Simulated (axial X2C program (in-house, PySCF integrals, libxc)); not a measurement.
# LrC: from the state search to constants

Aim: find the lowest determinant of LrC, scan the bond at several levels and fit the constants, once spin-free and once with spin–orbit coupling.

Method: all-electron X2C, Lr dyall-cv3z, C dyall-v3z; program: an in-house X2C program for linear molecules on PySCF integrals.

All values are calculated.

### 1 Set-up

The input, task.json:

```json
{"zs": [103, 6], "q": 0, "bas": ["dyall-cv3z", "dyall-v3z"], "levels": ["PBE0", "HF", "BLYP"], "cc": true, "r0": 2.08, "thr": -1.0, "nmax": 110, "npts": 10, "nst": 2, "ntry": 8}
```

Keys: zs atomic numbers; q charge; bas basis sets; levels methods (HF also brings MP2); cc coupled cluster on or off; r0 starting distance in Å; thr threshold in hartree for freezing inner shells (an s shell follows its p shell); nmax most natural virtual spinors; npts points asked for on the curve; nst determinants followed; ntry starts of the search.

Run with:

```bash
> python so2c.py task.json out
```

Spin-free means the one-electron spin-free X2C Hamiltonian; two-component (2c) means X2C with spin–orbit coupling and atomic mean-field two-electron Coulomb and Gaunt terms. Basis: Lr dyall-cv3z contracted to [15s16p12d8f4g], C dyall-v3z contracted to [7s6p2d1f]; Gaussian nuclei, density fitting. Masses: Lr 262.110 u, C 12.000 u.

Notation: σ, π±, δ± give the projection m of an orbital's angular momentum (0, ±1, ±2), α and β its spin, Λ and M_S the sums; ω is the projection of a spinor's total angular momentum and Ω the sum. Logs are in hartree.

The results follow Hamiltonian by Hamiltonian and level by level.

### 2 Which state to follow

PBE0 moves the distance from 2.080 Å to 2.262 Å and compares determinants there.

Spin-free determinants:

```tsv
ΔE (eV)	state	open shells
0.00	M_S = 3/2, Λ = 0	beyond closed shells: σα, π+α, π-α
0.54	M_S = 1/2, Λ = 0	beyond closed shells: σβ, π+α, π-α
1.24	M_S = 1/2, Λ = 1	beyond closed shells: π+α, π+β, π-α
1.33	M_S = 1/2, Λ = 0	beyond closed shells: σα, π+β, π-α
2.00	M_S = 3/2, Λ = 1	beyond closed shells: 2 × σα, π+α, π+β, π-α
2.25	M_S = 1/2, Λ = 2	beyond closed shells: π+α, π-α, δ+β
2.62	M_S = 5/2, Λ = 1	beyond closed shells: 2 × σα, 2 × π+α, π-α
```

Two-component determinants:

```json
{"ΔE (eV)": "0.00", "state": "Ω = 3/2", "open shells": "excess of +ω over −ω: ω = 3/2"}
{"ΔE (eV)": "0.57", "state": "Ω = 1/2", "open shells": "excess of +ω over −ω: 2 × ω = -1/2, ω = 3/2"}
{"ΔE (eV)": "1.22", "state": "Ω = 1/2", "open shells": "excess of +ω over −ω: ω = 1/2"}
{"ΔE (eV)": "1.32", "state": "Ω = 1/2", "open shells": "excess of +ω over −ω: ω = 1/2"}
{"ΔE (eV)": "1.34", "state": "Ω = 5/2", "open shells": "excess of +ω over −ω: 2 × ω = 1/2, ω = 3/2"}
{"ΔE (eV)": "2.03", "state": "Ω = 5/2", "open shells": "excess of +ω over −ω: ω = -1/2, 2 × ω = 3/2"}
{"ΔE (eV)": "2.44", "state": "Ω = 3/2", "open shells": "excess of +ω over −ω: 3 × ω = 1/2"}
```

### 3 PBE0, spin-free

State followed: M_S = 3/2, Λ = 0 (beyond closed shells: σα, π+α, π-α). The scan is laid around 2.262 Å, a first estimate of the minimum, and this SCF restarts from the orbitals of the search.

The SCF at the reference distance of 2.262 Å:

```text
spin-free X2C-1e  PBE0
basis functions 257  fitting functions 1245  grid points 5083
iter        total energy     max residual
   1     -37593.393278079     8.89e-06
   2     -37593.393278087     9.90e-06
   3     -37593.393278090     3.83e-06
   4     -37593.393278092     2.34e-06
   5     -37593.393278093     1.28e-06
converged
one-electron -51124.07230532  Coulomb 13996.28650843  exact exchange -149.75957304  xc functional -460.42417534  nuclear repulsion 144.57626717
```

Along the bond, energies from the lowest point:

| R (Å) | E (eV) | μ (D) | HOMO (eV) | LUMO (eV) | iterations |
| --- | --- | --- | --- | --- | --- |
| 1.968 | 0.7221 | -2.36 | -5.15 | -2.64 | 15 |
| 2.058 | 0.3178 | -2.60 | -5.17 | -2.41 | 13 |
| 2.126 | 0.1367 | -2.81 | -5.20 | -2.25 | 13 |
| 2.194 | 0.0367 | -3.03 | -5.23 | -2.11 | 12 |
| 2.262 | 0.0000 | -3.28 | -5.26 | -1.98 | 5 |
| 2.341 | 0.0185 | -3.58 | -5.29 | -1.84 | 13 |
| 2.420 | 0.0857 | -3.91 | -5.32 | -1.72 | 12 |
| 2.522 | 0.2216 | -4.35 | -5.35 | -1.60 | 13 |
| 2.647 | 0.4339 | -4.91 | -5.35 | -1.54 | 13 |
| 2.828 | 0.7837 | -5.75 | -5.29 | -1.56 | 13 |

Dipoles are positive if C is the positive end.

Outer orbitals at the reference distance:

```tsv
symmetry	occupied	ε (eV)	atomic character
φ-α	yes	-15.04	100% Lr f
φ+α	yes	-15.04	100% Lr f
φ+β	yes	-15.02	100% Lr f
φ-β	yes	-15.02	100% Lr f
δ-α	yes	-14.96	100% Lr f
δ+α	yes	-14.96	100% Lr f
π-α	yes	-14.94	100% Lr f
π+α	yes	-14.94	100% Lr f
δ+β	yes	-14.93	100% Lr f
δ-β	yes	-14.93	100% Lr f
σβ	yes	-14.92	98% Lr f
π-β	yes	-14.86	100% Lr f
π+β	yes	-14.86	100% Lr f
σα	yes	-14.75	86% Lr f, 10% C s
σβ	yes	-11.95	63% C s, 11% Lr d, 10% Lr s
σα	yes	-7.48	69% C p, 20% Lr s, 4% Lr d
π-α	yes	-6.65	75% C p, 16% Lr d, 4% Lr p
π+α	yes	-6.65	75% C p, 16% Lr d, 4% Lr p
σβ	yes	-5.62	66% Lr s, 14% C p, 12% Lr p
σα	yes	-5.26	57% Lr s, 21% Lr d, 14% C p
π+β	no	-1.98	48% C p, 44% Lr d, 5% Lr p
π-β	no	-1.98	48% C p, 44% Lr d, 5% Lr p
σβ	no	-1.82	42% C p, 39% Lr d, 8% Lr s
π-α	no	-1.09	70% Lr p, 28% Lr d
```

PBE0 fields in the half plane through the axis: z from -2.4 to 4.5 Å across, distance from the axis 0.15 to 2.25 Å upwards; Lr lies at z = 0 and C at z = 2.262 Å; the ELF is damped to zero where the density is low.

log10 density (e/bohr³). Ten even steps from '0' (-4.69 ) to '9' (2.15 ):
```
112222233222222221111000
122233333333222222221100
222333333333333333222110
223333444443333433332211
223334455544444444433221
223344566654445555443221
233345677765555555543321
233445689865555675543321
```

ELF. Ten even steps from ' ' (0.00 ) to '@' (0.91 ):
```
  ::++%%@@@@@@@@%%**==::..                      
..++%%@@@@%%%%##**++--::......::::::....        
==##%%%%##**++==----::....::--==++====::..      
**%%##**==::::..........::==**######**++--..    
####**--......::--::....::**%%%%%%%%%%##++--..  
##**==::..::==++++++--..::##@@@@@@@@@@%%##==::  
##**--....==++++++++++::::%%@@****@@@@@@%%**::  
##++::..::++++**####++----@@##==****@@@@%%**--..
```

Re = 2.276 Å, ωe = 488 cm⁻¹, ωexe = 2.49 cm⁻¹, Be = 0.2836 cm⁻¹, De = 4.00 eV, μ = -3.33 D.

### 4 HF, spin-free

Output at 2.262 Å:

```text
spin-free X2C-1e  HF
basis functions 257  fitting functions 1245  grid points 5083
iter        total energy     max residual
   1     -37582.247821881     1.39e+00
   2     -37582.302121091     1.02e-02
   3     -37582.304589897     1.15e-02
   4     -37582.305825481     2.87e-03
   5     -37582.306344912     1.89e-03
   6     -37582.306652067     1.41e-03
   7     -37582.306741703     1.02e-03
   8     -37582.306780056     4.10e-04
   9     -37582.306786712     1.52e-04
  10     -37582.306787705     3.05e-05
  11     -37582.306787853     2.20e-05
  12     -37582.306787946     1.72e-05
  13     -37582.306788038     8.42e-06
  14     -37582.306788058     2.22e-06
  15     -37582.306788059     5.71e-07
converged
one-electron -51124.77966843  Coulomb 13997.15439086  exact exchange -599.25777767  xc functional 0.00000000  nuclear repulsion 144.57626717
```

Re = 2.346 Å, ωe = 471 cm⁻¹, ωexe = 2.36 cm⁻¹, Be = 0.2669 cm⁻¹, De = 3.43 eV, μ = -3.18 D.

### 5 BLYP, spin-free

The SCF at the reference distance of 2.262 Å:

```text
spin-free X2C-1e  BLYP
basis functions 257  fitting functions 1245  grid points 5083
iter        total energy     max residual
   1     -37596.425359777     5.64e-01
   2     -37596.433599164     2.33e-02
   3     -37596.421946168     4.55e-02
   4     -37596.436252539     7.23e-03
   5     -37596.435454111     1.21e-02
   6     -37596.436816507     6.66e-04
   7     -37596.436817162     7.70e-04
   8     -37596.436821408     2.56e-05
   9     -37596.436821427     1.68e-05
  10     -37596.436821431     4.97e-06
  11     -37596.436821431     5.09e-07
converged
one-electron -51121.65996341  Coulomb 13993.82454102  exact exchange 0.00000000  xc functional -613.17766621  nuclear repulsion 144.57626717
```

Re = 2.295 Å, ωe = 464 cm⁻¹, ωexe = 2.63 cm⁻¹, Be = 0.2789 cm⁻¹, De = 3.79 eV, μ = -3.70 D.

### 6 Correlated methods, spin-free

Correlated methods: 21 electrons correlated (frozen shells, counted by type: Lr 6 s, 5 p, 3 d, 1 f; C 1 s), 317 virtual spinors in MP2, 110 natural virtuals in coupled cluster.

Output of the correlated part at 2.262 Å:

```text
correlated 21  virtual 317  natural virtual 110  E(MP2) -0.800475072  MP2 remainder -0.070108280
iter   CCSD correlation   residual
   1     -0.661468500   1.56e-01
   2     -0.683516551   5.93e-02
   3     -0.684547356   2.75e-02
   4     -0.684098176   1.25e-02
   5     -0.684674004   6.80e-03
   6     -0.684784993   3.27e-03
   7     -0.684753676   1.56e-03
   8     -0.684796679   8.01e-04
   9     -0.684759767   3.74e-04
  10     -0.684769725   1.37e-04
  11     -0.684765726   6.39e-05
  12     -0.684766961   3.31e-05
  13     -0.684766924   1.62e-05
  14     -0.684766908   7.16e-06
(T) -0.014422376  T1 0.0274  D1 0.0887  max T2 0.100
```

T1 in the output is the amplitude norm over the root of the electron number; divide by √2 for the Lee–Taylor value.

MP2: Re = 2.287 Å, ωe = 484 cm⁻¹, Be = 0.2809 cm⁻¹, De = 3.90 eV.

CCSD: Re = 2.308 Å, ωe = 478 cm⁻¹, ωexe = 2.22 cm⁻¹, Be = 0.2757 cm⁻¹, De = 3.93 eV. T1 at Re = 0.019 (Lee–Taylor, the printed value over √2).

CCSD(T): Re = 2.302 Å, ωe = 480 cm⁻¹, ωexe = 2.27 cm⁻¹, Be = 0.2772 cm⁻¹, De = 3.85 eV. T1 at Re = 0.019 (Lee–Taylor, the printed value over √2).

### 7 A higher determinant, spin-free

State: M_S = 1/2, Λ = 0 (beyond closed shells: σβ, π+α, π-α).

Output at the reference distance:

```text
spin-free X2C-1e  PBE0
basis functions 257  fitting functions 1245  grid points 5083
iter        total energy     max residual
   1     -37593.373287378     1.39e-05
   2     -37593.373287386     1.78e-05
   3     -37593.373287391     4.08e-06
   4     -37593.373287394     3.15e-06
   5     -37593.373287394     1.94e-06
converged
one-electron -51124.20642990  Coulomb 13996.41563868  exact exchange -149.74853414  xc functional -460.41022921  nuclear repulsion 144.57626717
```

| R (Å) | E above the lowest PBE0 point (eV) |
| --- | --- |
| 1.968 | 1.183 |
| 2.058 | 0.810 |
| 2.126 | 0.649 |
| 2.194 | 0.566 |
| 2.262 | 0.544 |
| 2.341 | 0.576 |
| 2.420 | 0.655 |
| 2.522 | 0.801 |
| 2.647 | 1.021 |

Re = 2.257 Å, ωe = 494 cm⁻¹, ωexe = 2.61 cm⁻¹, Be = 0.2884 cm⁻¹, μ = -3.99 D. ⟨S²⟩ = 1.77 against 0.75 for a pure state, so this determinant mixes spins. Te = 0.54 eV.

### 8 The spin-free curves together

Energy (eV) of the followed determinant, spin-free, from each level's lowest point:

| R (Å) | PBE0 | HF | MP2 | CCSD | CCSD(T) | BLYP |
| --- | --- | --- | --- | --- | --- | --- |
| 1.968 | 0.722 | 1.113 | 0.763 | n/a | n/a | 0.760 |
| 2.058 | 0.318 | 0.568 | 0.344 | 0.413 | 0.391 | 0.347 |
| 2.126 | 0.137 | 0.302 | 0.154 | 0.197 | 0.182 | 0.158 |
| 2.194 | 0.037 | 0.132 | 0.045 | 0.068 | 0.058 | 0.048 |
| 2.262 | 0.000 | 0.037 | 0.000 | 0.006 | 0.001 | 0.000 |
| 2.341 | 0.018 | 0.000 | 0.011 | 0.000 | 0.000 | 0.004 |
| 2.420 | 0.086 | 0.023 | 0.072 | 0.047 | 0.051 | 0.055 |
| 2.522 | 0.222 | 0.116 | 0.203 | 0.164 | 0.172 | 0.169 |
| 2.647 | 0.434 | 0.291 | 0.413 | n/a | n/a | 0.352 |
| 2.828 | 0.784 | 0.609 | 0.767 | n/a | n/a | 0.657 |

(Continued in part 2 of 2.)

Time and hardware: 13 timed runs behind this (inputs of 2 atoms) needed 8.7 s to 7.5 min of wall time each (median 30 s), on one thread of Arm Neoverse N1. The hosts were shared with other jobs.
